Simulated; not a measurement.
**H4OSeSi2: vertical spin-state energies in Python**

A script is to give vertical spin-state energies; the system is H4OSeSi2.

Program: an electronic-structure code through its Python package. Level of theory: PBE/def2-SVP. These are calculated values, not measurements.

### Step 1. Starting point

Bond lengths: O1–Si2 1.699 Å, Si2–Si3 2.180 Å, Si2–Se4 2.259 Å, Si3–Se4 2.200 Å, O1–H5 1.055 Å, Si2–H6 1.474 Å, Si3–H7 1.509 Å, Si3–H8 1.469 Å. Angles: O1–Si2–Si3 111.2°, O1–Si2–Se4 110.7°, O1–Si2–H6 120.2°, Si3–Si2–Se4 59.4°, Si3–Si2–H6 121.8°, Se4–Si2–H6 118.6°, Si2–O1–H5 103.1°, Si2–Si3–Se4 62.1°, Si2–Si3–H7 115.1°, Si2–Si3–H8 115.7°, Se4–Si3–H7 113.9°, Se4–Si3–H8 117.1°, H7–Si3–H8 119.8°, Si2–Se4–Si3 58.5°.

The script holds or builds the structure itself.

### Step 2. Script

Input file spin.py:

```python
'''Vertical spin-state energies of H4OSeSi2.'''

import dft as az

system = (
    az.Crystal.molecule()
    .atom('O', (0.1599, 1.6966, -0.9218))
    .atom('Si', (-0.4809, 0.6007, 0.2066))
    .atom('Si', (0.7484, -1.1942, 0.3461))
    .atom('Se', (-1.1183, -1.3124, -0.8116))
    .atom('H', (-0.7014, 2.1021, -1.377))
    .atom('H', (-1.2742, 1.0899, 1.3489))
    .atom('H', (1.9945, -1.1844, -0.5046))
    .atom('H', (0.7641, -1.8555, 1.6575))
)

calc = (
    system.calculation()
    .basis(gaussian='def2-SVP')
    .functional('pbe')
)
found = {}
for unpaired in [0, 2]:
    summary = calc.spin('collinear', total=unpaired).run(threads=1, pin='off').report
    s = unpaired / 2
    found[unpaired] = summary['free_energy_ev']
    print(f'2S+1 = {unpaired + 1}: E = {found[unpaired]:.5f} eV, <S^2> = {abs(summary["mean_field"]["state"]["spin_squared"]):.3f} (pure state {s * (s + 1):.2f})')
lowest = min(found, key=found.get)
for unpaired, e in found.items():
    print(f'multiplicity {unpaired + 1}: {96.485332 * (e - found[lowest]):.1f} kJ/mol above the lowest')
```

### Step 3. The run

The run is started by

```bash
> python spin.py
```

The program printed:

```text
2S+1 = 1: E = -83183.48721 eV, <S^2> = 0.000 (pure state 0.00)
2S+1 = 3: E = -83178.80389 eV, <S^2> = 2.003 (pure state 2.00)
multiplicity 1: 0.0 kJ/mol above the lowest
multiplicity 3: 451.9 kJ/mol above the lowest
```

It took 36 s on 1 thread of Arm Neoverse V1, shared host; peak memory 0.3 GiB.

### Step 4. What each run gave

From the records of these 2 runs:

| run | 2S+1 | energy from run 1 (eV) | <S²> | SCF cycles | CPU time (s) |
| --- | --- | --- | --- | --- | --- |
| 1 | 1 | 0.0000 | 0.00 | 18 | 5.1 |
| 2 | 3 | 4.6833 | 2.00 | 130 | 30 |

### Step 5. Outcome

```
        quantity             value
   runs compared                 2
          lowest  run 1 (2S+1 = 1)
next above it by          4.683 eV
```

**Reading.** In order: multiplicity 1 (+0.00 eV) and multiplicity 3 (+4.68 eV), all at the one geometry. Total energies depend on the basis set; only differences at equal settings carry meaning. The geometry is a force-field or estimated start, not a minimum of this method, and the basis set is short of its limit. All parts are taken at fixed geometry, without zero-point energy.
